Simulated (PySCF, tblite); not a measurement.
# C₈H₁₄O: Lewis adducts, NMR shifts, part 3 of 4

tblite 0.8.0 and PySCF 2.14.0. Atoms count from 0.

## 14. Optimising the geometry at PBE0-D3(BJ)/ma-def2-SVP

This step treats C₈H₁₅O₂−, `CC(C)=CCC[C@@](C)([O-])O`.

The job: settings as JSON, then the geometry in Å.

```
{"job": {"xc": "PBE0", "basis": "ma-def2-SVP", "d3": "d3bj", "grid": 1, "kind": "geom"}, "charge": -1, "multiplicity": 1}
C      3.051852    -0.869675    -1.202227
C      1.552046    -0.658332    -0.807867
O      0.775049    -1.651718    -1.092360
C      1.558588    -0.217687     0.716289
C      0.180268    -0.367906     1.367558
C     -0.779015     0.692700     0.934863
C     -1.756034     0.539088     0.047750
C     -2.018692    -0.765169    -0.644134
C     -2.654475     1.682578    -0.341400
H      3.102335    -1.056307    -2.272278
H      3.448117    -1.734904    -0.673691
H      3.639114     0.015236    -0.962897
H      2.265270    -0.859457     1.251677
H      1.908420     0.815326     0.775305
H      0.289918    -0.323310     2.460492
H     -0.189842    -1.354866     1.089140
H     -0.617950     1.669746     1.382076
H     -2.622422    -0.616732    -1.539063
H     -1.052941    -1.230466    -0.918728
H     -2.549096    -1.457247     0.013149
H     -2.540840     1.907393    -1.403204
H     -2.419288     2.582124     0.225840
H     -3.701503     1.422956    -0.167108
O      1.182425     0.582602    -1.554842
H      0.283753     0.405942    -1.848836
```

What it wrote:

```text
step   0  E = -463.49528803  max force = 0.018329
step   1  E = -463.50005607  max force = 0.002603
step   2  E = -463.50029167  max force = 0.001179
step   3  E = -463.50035112  max force = 0.001182
step   4  E = -463.50038507  max force = 0.000679
step   5  E = -463.50038850  max force = 0.000358
optimisation converged
```

Run time: 3.7 min. Hardware: 1 thread of Arm Neoverse V1, shared host; peak memory 1.3 GiB.

Step by step:

| step | energy from step 0 (eV) | largest force component (eV/Å) |
| --- | --- | --- |
| 0 | 0.0000 | 0.9425 |
| 1 | -0.1297 | 0.1339 |
| 2 | -0.1362 | 0.0606 |
| 3 | -0.1378 | 0.0608 |
| 4 | -0.1387 | 0.0349 |
| 5 | -0.1388 | 0.0184 |

Distances of close pairs at the start and the end, largest changes first:

| bond | before (Å) | after (Å) | change (Å) |
| --- | --- | --- | --- |
| C1–C3 | 1.587 | 1.565 | -0.022 |
| C1–O2 | 1.293 | 1.313 | +0.020 |
| C0–C1 | 1.565 | 1.546 | -0.019 |
| C0–H11 | 1.089 | 1.105 | +0.016 |
| C5–C6 | 1.329 | 1.344 | +0.015 |
| C8–H20 | 1.091 | 1.106 | +0.014 |
| C7–H19 | 1.092 | 1.106 | +0.014 |
| C0–H10 | 1.089 | 1.102 | +0.014 |

The end geometry stands in the next job.

| at the end point | value |
| --- | --- |
| point group (found at 0.08 Å tolerance) | C1 |
| rotational constants (GHz, main isotopes) | 2.309, 0.763, 0.737 |

## 15. Single point (C8H15O2−): wB97X-D3(BJ)/ma-def2-SVP

Geometry: PBE0-D3(BJ)/ma-def2-SVP.

The job: settings as JSON, then the geometry in Å.

```
{"job": {"kind": "sp", "xc": "wB97X", "basis": "ma-def2-SVP", "d3": "d3bj", "grid": 2}, "charge": -1, "multiplicity": 1}
C      3.198803    -0.743537    -1.137962
C      1.706420    -0.549263    -0.783020
O      0.938844    -1.547579    -1.155676
C      1.598873    -0.211847     0.741028
C      0.176955    -0.366599     1.276026
C     -0.807977     0.666460     0.828894
C     -1.865916     0.474307     0.022889
C     -2.160142    -0.854516    -0.619855
C     -2.792275     1.603680    -0.325092
H      3.271900    -0.907456    -2.223977
H      3.590506    -1.635183    -0.621214
H      3.816255     0.132128    -0.867791
H      2.243838    -0.919583     1.293256
H      1.992232     0.803877     0.930333
H      0.208975    -0.346084     2.383636
H     -0.160611    -1.369719     0.973451
H     -0.637588     1.685752     1.205305
H     -2.723698    -0.715409    -1.558122
H     -1.212316    -1.379319    -0.855994
H     -2.781805    -1.496964     0.031662
H     -2.774293     1.808905    -1.411330
H     -2.522527     2.533406     0.199299
H     -3.840630     1.357963    -0.072299
O      1.326474     0.707394    -1.485899
H      0.539693     0.398409    -1.949152
```

What it wrote:

```text
coarse grid: 20160 points
cycle   1  E = -463.9115073333  dE =  1.356e+00  |g| = 1.046e+00  |ddm| = 6.541e+00
cycle   2  E = -463.8304959176  dE =  8.101e-02  |g| = 1.299e+00  |ddm| = 2.351e+01
cycle   3  E = -464.1515828651  dE = -3.211e-01  |g| = 1.337e-01  |ddm| = 2.078e+01
cycle   4  E = -464.1543802443  dE = -2.797e-03  |g| = 7.348e-02  |ddm| = 4.662e-01
cycle   5  E = -464.1554529180  dE = -1.073e-03  |g| = 1.531e-02  |ddm| = 4.845e-01
cycle   6  E = -464.1555087725  dE = -5.585e-05  |g| = 3.534e-03  |ddm| = 1.431e-01
cycle   7  E = -464.1555139099  dE = -5.137e-06  |g| = 8.238e-04  |ddm| = 6.537e-02
final grid: 192664 points
cycle   8  E = -464.2318200662  dE = -3.874e-05  |g| = 6.763e-03  |ddm| = 9.506e-02
cycle   9  E = -464.2318196056  dE =  4.606e-07  |g| = 7.327e-03  |ddm| = 2.517e-02
cycle  10  E = -464.2318292682  dE = -9.663e-06  |g| = 4.054e-04  |ddm| = 1.609e-02
cycle  11  E = -464.2318293158  dE = -4.761e-08  |g| = 2.548e-04  |ddm| = 3.656e-03
cycle  12  E = -464.2318293335  dE = -1.768e-08  |g| = 8.653e-05  |ddm| = 2.340e-03
cycle  13  E = -464.2318293354  dE = -1.943e-09  |g| = 2.259e-05  |ddm| = 5.762e-04
converged SCF energy = -464.2318293354
```

Run time: 29 s. Hardware: 1 thread of Arm Neoverse V1, shared host; peak memory 1.3 GiB.

## 16. Single point (C8H15O2−): wB97X-D3(BJ)/ma-def2-SVP in tetrahydrofuran

Geometry: PBE0-D3(BJ)/ma-def2-SVP.

The job, as its differences from that of step 15:

```diff
@@ -1,2 +1,2 @@
-{"job": {"kind": "sp", "xc": "wB97X", "basis": "ma-def2-SVP", "d3": "d3bj", "grid": 2}, "charge": -1, "multiplicity": 1}
+{"job": {"kind": "sp", "xc": "wB97X", "basis": "ma-def2-SVP", "d3": "d3bj", "grid": 2, "solvent": "tetrahydrofuran"}, "charge": -1, "multiplicity": 1}
 C      3.198803    -0.743537    -1.137962
```

What it wrote:

```text
final grid: 192664 points
cycle   1  E = -464.3122310402  dE = -3.288e-03  |g| = 3.604e-02  |ddm| = 1.442e+00
cycle   2  E = -464.3125166121  dE = -2.856e-04  |g| = 3.051e-02  |ddm| = 2.986e-01
cycle   3  E = -464.3127125396  dE = -1.959e-04  |g| = 6.810e-03  |ddm| = 8.116e-02
cycle   4  E = -464.3127321864  dE = -1.965e-05  |g| = 3.511e-03  |ddm| = 5.022e-02
cycle   5  E = -464.3127367552  dE = -4.569e-06  |g| = 7.989e-04  |ddm| = 2.449e-02
cycle   6  E = -464.3127370452  dE = -2.900e-07  |g| = 3.590e-04  |ddm| = 6.541e-03
cycle   7  E = -464.3127370983  dE = -5.306e-08  |g| = 1.092e-04  |ddm| = 3.288e-03
cycle   8  E = -464.3127371081  dE = -9.822e-09  |g| = 3.477e-05  |ddm| = 2.087e-03
converged SCF energy = -464.3127371081
```

Run time: 29 s. Hardware: 1 thread of Arm Neoverse V1, shared host; peak memory 1.6 GiB.

## 17. Single point (HO−): wB97X-D3(BJ)/ma-def2-SVP in tetrahydrofuran

Geometry: PBE0-D3(BJ)/ma-def2-SVP.

The job: settings as JSON, then the geometry in Å.

```
{"job": {"kind": "sp", "xc": "wB97X", "basis": "ma-def2-SVP", "d3": "d3bj", "grid": 2, "solvent": "tetrahydrofuran"}, "charge": -1, "multiplicity": 1}
O     -0.080164    -0.301277     0.352455
H      0.085667     0.303806    -0.380751
```

What it wrote:

```text
final grid: 16584 points
cycle   1  E = -75.8746563855  dE = -1.059e-03  |g| = 4.044e-02  |ddm| = 1.473e-01
cycle   2  E = -75.8745675689  dE =  8.882e-05  |g| = 4.703e-02  |ddm| = 5.045e-02
cycle   3  E = -75.8749871674  dE = -4.196e-04  |g| = 3.853e-03  |ddm| = 3.024e-02
cycle   4  E = -75.8749945995  dE = -7.432e-06  |g| = 6.017e-04  |ddm| = 1.080e-02
cycle   5  E = -75.8749949073  dE = -3.078e-07  |g| = 1.929e-04  |ddm| = 2.083e-03
cycle   6  E = -75.8749949208  dE = -1.353e-08  |g| = 1.027e-05  |ddm| = 4.007e-04
cycle   7  E = -75.8749949210  dE = -1.013e-10  |g| = 1.227e-06  |ddm| = 9.069e-05
converged SCF energy = -75.8749949210
```

It took 0.15 s on 1 thread of Arm Neoverse V1, shared host.

## 18. Lewis adducts: wB97X-D3(BJ)/ma-def2-SVP

This step combines the energies above: geometries from PBE0-D3(BJ)/ma-def2-SVP, zero-point and thermal terms from GFN2-xTB.

The job: settings as JSON, then the geometry in Å.

```
{"job": {"kind": "la", "atoms": [1], "partners": ["H-", "OH-"], "geom": {"xc": "PBE0", "basis": "ma-def2-SVP", "d3": "d3bj", "grid": 1}, "level": {"xc": "wB97X", "basis": "ma-def2-SVP", "d3": "d3bj", "solvents": ["tetrahydrofuran"]}}, "charge": 0, "multiplicity": 1}
C      2.350245     0.036141    -1.327509
C      1.709008    -1.022480    -0.475396
O      1.222658    -2.023929    -0.950893
C      1.651757    -0.773383     1.021968
C      0.197411    -0.672870     1.501802
C     -0.503992     0.520355     0.927966
C     -1.425779     0.540449    -0.051033
C     -1.955796    -0.679157    -0.744382
C     -2.003927     1.839068    -0.533117
H      2.367282    -0.269471    -2.381059
H      3.372450     0.250052    -0.976596
H      1.772437     0.969064    -1.216636
H      2.149397    -1.624527     1.516199
H      2.208876     0.139429     1.286942
H      0.197289    -0.607067     2.602850
H     -0.319806    -1.607574     1.241283
H     -0.193018     1.489125     1.342048
H     -1.733954    -0.632371    -1.823790
H     -1.530195    -1.616550    -0.367409
H     -3.054009    -0.728119    -0.651635
H     -1.820019     1.975030    -1.612746
H     -1.581758     2.702987    -0.000258
H     -3.099217     1.855473    -0.400098
```

Output (the driver's rows laid out field by field):

```text
Lewis adducts, wB97X-D3(BJ)/ma-def2-SVP // PBE0-D3(BJ)/ma-def2-SVP

row 1
  formula                 C8H15O
  charge                  -1
  multiplicity            1
  smiles                  CC(C)=CCC[C@@H](C)[O-]
  kept                    yes
  pieces                  1
  point_group             C1
  partner                 H-
  start_atom              1
  bound_to                1 C 1.142
  nearest                 1 C 1.142
  parent_bonds_kept       yes
  electronic              171.18
  enthalpy                157.6
  free_energy             119.44
  solution                tetrahydrofuran 70.97
  partner_charge          -0.0

row 2
  formula                 C8H15O2
  charge                  -1
  multiplicity            1
  smiles                  CC(C)=CCC[C@@](C)([O-])O
  kept                    yes
  pieces                  1
  point_group             C1
  partner                 OH-
  start_atom              1
  bound_to                1 C 1.489
  nearest                 1 C 1.489
  parent_bonds_kept       yes
  electronic              156.46
  enthalpy                151.02
  free_energy             102.12
  solution                tetrahydrofuran 24.7
  partner_charge          -0.353
```

It took 14 min on 1 thread of Arm Neoverse V1, shared host.

Some single points behind these values are not shown above.

Energy given off on binding (kJ/mol, gas phase, 298 K for the thermal columns):

| partner | nearest atom | electronic | enthalpy | free energy |
| --- | --- | --- | --- | --- |
| H- | C1, 1.14 Å | 171.2 | 157.6 | 119.4 |
| OH- | C1, 1.49 Å | 156.5 | 151.0 | 102.1 |

Enthalpies in a continuum (kJ/mol, same sign): tetrahydrofuran: H- 71.0, OH- 24.7.

## 19. NMR shifts: GIAO PBE0/pcSseg-1

The job, as its differences from that of step 18:

```diff
@@ -1,2 +1,2 @@
-{"job": {"kind": "la", "atoms": [1], "partners": ["H-", "OH-"], "geom": {"xc": "PBE0", "basis": "ma-def2-SVP", "d3": "d3bj", "grid": 1}, "level": {"xc": "wB97X", "basis": "ma-def2-SVP", "d3": "d3bj", "solvents": ["tetrahydrofuran"]}}, "charge": 0, "multiplicity": 1}
+{"job": {"kind": "nmr", "xc": "PBE0", "basis": "pcSseg-1", "pop": false}, "charge": 0, "multiplicity": 1}
 C      2.350245     0.036141    -1.327509
```

With the program's defaults for keys left out, this is: GIAO PBE0/pcSseg-1 NMR shielding, non-relativistic, gas phase.

What it wrote:

```text
coarse grid: 18456 points
cycle   1  E = -387.7637015195  dE =  9.381e-01  |g| = 8.407e-01  |ddm| = 4.138e+00
cycle   2  E = -387.4015055563  dE =  3.622e-01  |g| = 1.608e+00  |ddm| = 2.455e+00
cycle   3  E = -387.9054712798  dE = -5.040e-01  |g| = 2.189e-01  |ddm| = 1.902e+00
cycle   4  E = -387.9162629294  dE = -1.079e-02  |g| = 5.730e-02  |ddm| = 2.243e-01
cycle   5  E = -387.9169382103  dE = -6.753e-04  |g| = 2.007e-02  |ddm| = 6.296e-02
cycle   6  E = -387.9170242888  dE = -8.608e-05  |g| = 7.253e-03  |ddm| = 2.133e-02
cycle   7  E = -387.9170368830  dE = -1.259e-05  |g| = 1.565e-03  |ddm| = 7.158e-03
cycle   8  E = -387.9170373602  dE = -4.772e-07  |g| = 4.913e-04  |ddm| = 1.867e-03
final grid: 176080 points
cycle   9  E = -387.9816659153  dE = -4.398e-05  |g| = 1.317e-02  |ddm| = 4.470e-02
cycle  10  E = -387.9815921710  dE =  7.374e-05  |g| = 2.370e-02  |ddm| = 2.745e-02
cycle  11  E = -387.9817013057  dE = -1.091e-04  |g| = 3.170e-03  |ddm| = 1.905e-02
cycle  12  E = -387.9817034256  dE = -2.120e-06  |g| = 2.257e-04  |ddm| = 2.604e-03
cycle  13  E = -387.9817034308  dE = -5.271e-09  |g| = 1.763e-04  |ddm| = 4.065e-04
cycle  14  E = -387.9817034380  dE = -7.157e-09  |g| = 5.066e-05  |ddm| = 1.744e-04
cycle  15  E = -387.9817034386  dE = -6.257e-10  |g| = 1.006e-05  |ddm| = 5.709e-05
converged SCF energy = -387.9817034386

GIAO shielding tensors (ppm)
atom      isotropic    diamagn.    paramagn.     s11        s22        s33       span
  0 C      148.260     253.429    -105.168    126.535    130.213    188.033     61.498
  1 C      -31.202     250.110    -281.312   -117.776    -78.666    102.835    220.611
  2 O     -348.630     403.639    -752.269   -947.611   -447.270    348.991   1296.602
  3 C      142.638     254.584    -111.947    125.242    141.237    161.433     36.191
  4 C      155.562     248.857     -93.296    142.576    157.293    166.816     24.240
  5 C       53.746     258.779    -205.034    -48.016     77.312    131.941    179.957
  6 C       40.253     261.735    -221.481    -76.386     38.354    158.793    235.179
  7 C      165.200     248.288     -83.088    147.629    165.198    182.774     35.145
  8 C      156.117     246.752     -90.634    135.827    146.209    186.317     50.490
  9 H       29.476      29.712      -0.236     26.443     27.452     34.534      8.092
 10 H       29.112      28.494       0.618     26.024     28.378     32.933      6.909
 11 H       29.194      32.965      -3.771     26.645     29.670     31.265      4.620
 12 H       29.380      30.412      -1.032     26.443     26.873     34.825      8.381
 13 H       29.044      33.432      -4.388     26.617     28.568     31.948      5.332
 14 H       29.425      30.889      -1.463     25.002     27.355     35.919     10.918
 15 H       28.386      33.254      -4.867     25.302     28.166     31.692      6.390
 16 H       25.919      35.311      -9.392     23.269     25.375     29.115      5.846
 17 H       30.049      31.313      -1.264     27.144     27.854     35.150      8.006
 18 H       28.964      32.687      -3.723     24.380     29.672     32.841      8.461
 19 H       30.045      28.976       1.068     25.843     27.805     36.485     10.642
 20 H       29.561      29.720      -0.159     26.456     27.670     34.556      8.100
 21 H       29.601      30.476      -0.875     25.804     28.776     34.223      8.419
 22 H       29.517      27.878       1.639     25.864     27.410     35.277      9.414
```

Run time: 39 s. Hardware: 1 thread of Arm Neoverse V1, shared host; peak memory 1.2 GiB.

No reference compound was run at this level, so shieldings alone are listed. Atoms listed in one row are averaged.

| atoms | environment | σ (ppm) |
| --- | --- | --- |
| C1 | ketone carbonyl carbon | -31.2 |
| C6 | fully substituted alkene carbon | 40.3 |
| C5 | alkene CH | 53.7 |
| C3 | sp3 CH2 α to a carbonyl | 142.6 |
| C0 | methyl carbon α to a carbonyl | 148.3 |
| C4 | allylic sp3 CH2 | 155.6 |
| C8 | allylic methyl carbon | 156.1 |
| C7 | allylic methyl carbon | 165.2 |
| H16 | hydrogen on an alkene CH | 25.92 |
| H14, H15 | hydrogen on an allylic sp3 CH2 | 28.91 |
| H12, H13 | hydrogen on an sp3 CH2 α to a carbonyl | 29.21 |
| H9, H10, H11 | hydrogen on a methyl carbon α to a carbonyl | 29.26 |
| H20, H21, H22 | hydrogen on an allylic methyl carbon | 29.56 |
| H17, H18, H19 | hydrogen on an allylic methyl carbon | 29.69 |
| O2 | ketone oxygen | -348.6 |

## 20. NMR shifts (C₈H₁₅O−): GIAO PBE0/pcSseg-1

The job: settings as JSON, then the geometry in Å.

```
{"job": {"kind": "nmr", "xc": "PBE0", "basis": "pcSseg-1", "pop": false}, "charge": -1, "multiplicity": 1}
C      2.978846    -0.710653    -1.257583
C      1.537038    -0.742473    -0.704301
O      0.934368    -1.923691    -0.860999
C      1.577515    -0.281526     0.783328
C      0.199547    -0.397244     1.439852
C     -0.775664     0.669041     1.042117
C     -1.687335     0.608196     0.054478
C     -1.864958    -0.590135    -0.834344
C     -2.599816     1.770042    -0.223776
H      2.963250    -0.979162    -2.326757
H      3.591098    -1.467281    -0.733158
H      3.463852     0.280109    -1.148367
H      2.275184    -0.953667     1.319896
H      1.974150     0.750565     0.874101
H      0.303724    -0.380261     2.540794
H     -0.172096    -1.394883     1.150627
H     -0.717757     1.612027     1.607516
H     -2.058756    -0.263841    -1.871697
H     -0.967154    -1.250517    -0.849069
H     -2.750574    -1.178147    -0.523820
H     -2.450720     2.152211    -1.250170
H     -2.438094     2.603349     0.478301
H     -3.661264     1.466489    -0.158573
H      1.009663     0.111250    -1.249940
```

Level: GIAO PBE0/pcSseg-1 NMR shielding, non-relativistic, gas phase.

What it wrote:

```text
coarse grid: 19080 points
cycle   1  E = -388.2527115858  dE =  8.298e-01  |g| = 1.037e+00  |ddm| = 4.193e+00
cycle   2  E = -383.0130157211  dE =  5.240e+00  |g| = 3.141e+00  |ddm| = 1.672e+01
cycle   3  E = -388.3610246672  dE = -5.348e+00  |g| = 7.253e-01  |ddm| = 1.669e+01
cycle   4  E = -388.4805110591  dE = -1.195e-01  |g| = 3.057e-01  |ddm| = 8.623e-01
cycle   5  E = -388.5056327631  dE = -2.512e-02  |g| = 8.663e-02  |ddm| = 6.995e-01
cycle   6  E = -388.5067287655  dE = -1.096e-03  |g| = 5.217e-02  |ddm| = 1.746e-01
cycle   7  E = -388.5073380957  dE = -6.093e-04  |g| = 1.438e-02  |ddm| = 5.131e-02
cycle   8  E = -388.5073818745  dE = -4.378e-05  |g| = 4.373e-03  |ddm| = 1.955e-02
cycle   9  E = -388.5073864891  dE = -4.615e-06  |g| = 1.080e-03  |ddm| = 4.816e-03
final grid: 181456 points
cycle  10  E = -388.5744390594  dE = -6.494e-05  |g| = 1.272e-02  |ddm| = 4.687e-02
cycle  11  E = -388.5743928729  dE =  4.619e-05  |g| = 1.998e-02  |ddm| = 3.533e-02
cycle  12  E = -388.5744737368  dE = -8.086e-05  |g| = 2.774e-03  |ddm| = 2.689e-02
cycle  13  E = -388.5744753477  dE = -1.611e-06  |g| = 2.648e-04  |ddm| = 4.712e-03
cycle  14  E = -388.5744753614  dE = -1.369e-08  |g| = 1.283e-04  |ddm| = 6.086e-04
cycle  15  E = -388.5744753650  dE = -3.637e-09  |g| = 4.034e-05  |ddm| = 2.039e-04
cycle  16  E = -388.5744753654  dE = -3.632e-10  |g| = 1.331e-05  |ddm| = 5.294e-05
converged SCF energy = -388.5744753654

GIAO shielding tensors (ppm)
atom      isotropic    diamagn.    paramagn.     s11        s22        s33       span
  0 C      149.573     248.946     -99.373    130.516    133.528    184.674     54.158
  1 C      113.045     236.678    -123.634     87.666     93.739    157.729     70.064
  2 O      207.175     400.903    -193.728     90.937    201.629    328.959    238.022
  3 C      135.224     250.656    -115.433    114.663    131.826    159.182     44.519
  4 C      155.791     246.390     -90.599    136.391    160.564    170.418     34.027
  5 C       46.057     255.322    -209.265    -60.284     72.201    126.254    186.538
  6 C       43.793     260.051    -216.258    -74.233     51.844    153.768    228.001
  7 C      164.502     247.798     -83.296    148.405    160.035    185.067     36.662
  8 C      154.436     246.157     -91.721    129.844    147.881    185.583     55.739
  9 H       30.157      30.136       0.021     27.067     27.977     35.426      8.359
 10 H       30.864      30.209       0.655     28.091     29.970     34.531      6.440
 11 H       30.396      30.747      -0.351     26.491     28.423     36.274      9.784
 12 H       31.095      32.790      -1.695     26.596     30.241     36.448      9.852
 13 H       30.289      33.602      -3.313     26.445     30.693     33.729      7.284
 14 H       30.176      31.258      -1.083     24.589     29.327     36.610     12.020
 15 H       27.160      31.463      -4.303     25.736     26.410     29.336      3.600
 16 H       26.092      34.241      -8.149     23.198     25.622     29.456      6.259
 17 H       30.618      31.147      -0.528     27.649     29.145     35.061      7.411
 18 H       23.887      27.887      -4.000     14.849     20.997     35.815     20.966
 19 H       30.601      29.684       0.916     27.401     27.939     36.461      9.060
 20 H       29.577      29.614      -0.037     26.337     27.875     34.518      8.181
 21 H       29.918      30.174      -0.256     26.206     29.068     34.481      8.274
 22 H       29.837      27.903       1.933     26.471     27.921     35.118      8.647
 23 H       26.901      31.260      -4.360     23.317     26.929     30.456      7.139
```

It took 41 s on 1 thread of Arm Neoverse V1, shared host; peak memory 1.3 GiB.

No reference compound was run at this level, so shieldings alone are listed. Atoms listed in one row are averaged.

| atoms | environment | σ (ppm) |
| --- | --- | --- |
| C6 | carbon bonded to 3 C | 43.8 |
| C5 | carbon bonded to 2 C, H | 46.1 |
| C1 | carbon bonded to 2 C, O, H | 113.0 |
| C3 | carbon bonded to 2 C, 2 H | 135.2 |
| C0 | carbon bonded to C, 3 H | 149.6 |
| C8 | carbon bonded to C, 3 H | 154.4 |
| C4 | carbon bonded to 2 C, 2 H | 155.8 |
| C7 | carbon bonded to C, 3 H | 164.5 |
| H16 | hydrogen on a carbon bonded to 2 C | 26.09 |
| H23 | hydrogen on a carbon bonded to 2 C, O | 26.90 |
| H15 | hydrogen on a carbon bonded to 2 C | 27.16 |
| H17, H18, H19 | hydrogen on a carbon bonded to C | 28.37 |
| H20, H21, H22 | hydrogen on a carbon bonded to C | 29.78 |
| H14 | hydrogen on a carbon bonded to 2 C | 30.18 |
| H13 | hydrogen on a carbon bonded to 2 C | 30.29 |
| H9, H10, H11 | hydrogen on a carbon bonded to C | 30.47 |
| H12 | hydrogen on a carbon bonded to 2 C | 31.10 |
| O2 | oxygen bonded to C | 207.2 |

[end of part 3 of 4]
